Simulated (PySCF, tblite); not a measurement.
**C₃H₁₂BOP: geometry, infrared bands and NMR shifts**

What infrared bands and NMR shifts should C₃H₁₂BOP (`OCCC[BH2-][PH3+]`) show?

The runs use tblite 0.8.0 and PySCF 2.14.0, with density-fitted response routines of our own; the level of theory stands in each step. All values are computed, except where a source is named. Atoms count from 0, in the outputs and in this text.

### 1 The starting structure

18 atoms, charge 0, multiplicity 1; geometry from: force field or distance geometry start.

Bonds of the start (Å): O0–C1 1.39, C1–C2 1.52, C2–C3 1.53, C3–B4 1.60, B4–P5 1.91, O0–H6 1.01, C1–H7 1.10, C1–H8 1.11, C2–H9 1.10, C2–H10 1.12, C3–H11 1.10, C3–H12 1.10, B4–H13 1.18, B4–H14 1.18, P5–H15 1.40, P5–H16 1.43, P5–H17 1.40.

### 2 Relaxing the molecule with GFN2-xTB

Job settings and geometry (Å):

```
{"job": {"kind": "relax", "xc": "GFN2-xTB", "basis": "xTB"}, "charge": 0, "multiplicity": 1}
O      2.716600     0.014600    -0.903100
C      2.226400     0.775800     0.151400
C      1.128500    -0.011200     0.844600
C      0.066800    -0.199800    -0.245800
B     -1.195000    -1.017700     0.301600
P     -2.719900     0.102300     0.074400
H      2.250400     0.231900    -1.773200
H      3.049400     1.039200     0.835900
H      1.770400     1.695000    -0.263600
H      0.659600     0.552500     1.666400
H      1.551600    -0.996900     1.174300
H     -0.229800     0.800100    -0.579700
H      0.486000    -0.798800    -1.062100
H     -1.127600    -1.306600     1.444100
H     -1.359100    -1.992900    -0.339600
H     -2.885900     0.460200    -1.270900
H     -2.546100     1.288800     0.856100
H     -3.851100    -0.630400     0.453000
```

On the command line:

```console
> OMP_NUM_THREADS=1 python probes_run.py task.json out
```

One launch serves the whole session: the jobs run in the order shown.

**Question.** This job is followed by: GFN2-xTB harmonic vibrations, gas phase; GIAO PBE0/pcSseg-1 NMR shielding, non-relativistic, gas phase. What will the session give for the following? strongest single infrared mode (GFN2-xTB); zero-point energy (GFN2-xTB); 13C shifts against TMS (PBE0/pcSseg-1); 1H shifts against TMS (PBE0/pcSseg-1, means over atoms taken as alike); 17O shifts against H2O (PBE0/pcSseg-1); 11B shifts against BF3·OEt2 (PBE0/pcSseg-1); 31P shifts against H3PO4 (PBE0/pcSseg-1); surface potential, least and greatest.

The runs gave:

| quantity | value |
| --- | --- |
| strongest single infrared mode (GFN2-xTB) | 1001 cm⁻¹, 300 km/mol |
| zero-point energy (GFN2-xTB) | 90.7 kcal/mol |
| 13C shifts against TMS (PBE0/pcSseg-1) | 70.1, 41.4, 12.7 ppm |
| 1H shifts against TMS (PBE0/pcSseg-1, means over atoms taken as alike) | 3.81, 3.57, 1.75, 1.15, 1.02, 0.48 ppm |
| 17O shifts against H2O (PBE0/pcSseg-1) | 32.2 ppm |
| 11B shifts against BF3·OEt2 (PBE0/pcSseg-1) | -39.8 ppm |
| 31P shifts against H3PO4 (PBE0/pcSseg-1) | -174.1 ppm |
| surface potential, least and greatest | -1.86 V and 1.56 V |

What this shows: Relaxing lowered the energy by 0.973 eV in 163 steps; the close pair that moved most is P5–H16, from 1.431 to 1.384 Å. All 48 modes are real, so the xTB geometry is a minimum. The strongest single mode, at 1001 cm⁻¹, has its largest shares on B4, H14 and H13 (the list is cut at 3 atoms). GFN2-xTB is a fitted tight-binding method: band positions and strengths are rough. Its intensities can rank the bands wrongly. The most deshielded carbon is C1 (sp3 CH2 bonded to O), at 70.1 ppm: deshielded by the electronegative neighbour. The most deshielded hydrogen is H7, H8 (mean) (hydrogen on an sp3 CH2 bonded to O), at 3.81 ppm: its carbon carries O, an electronegative neighbour. At PBE0/pcSseg-1: Shielding is most anisotropic at P5 (span 88 ppm, paramagnetic term -475 ppm).

Wall-clock times with 18 atoms in the input: PBE0/pcSseg-1 NMR shielding in PySCF, 53 s, on one thread of Arm Neoverse N1. The hosts were shared, so the times are rough.
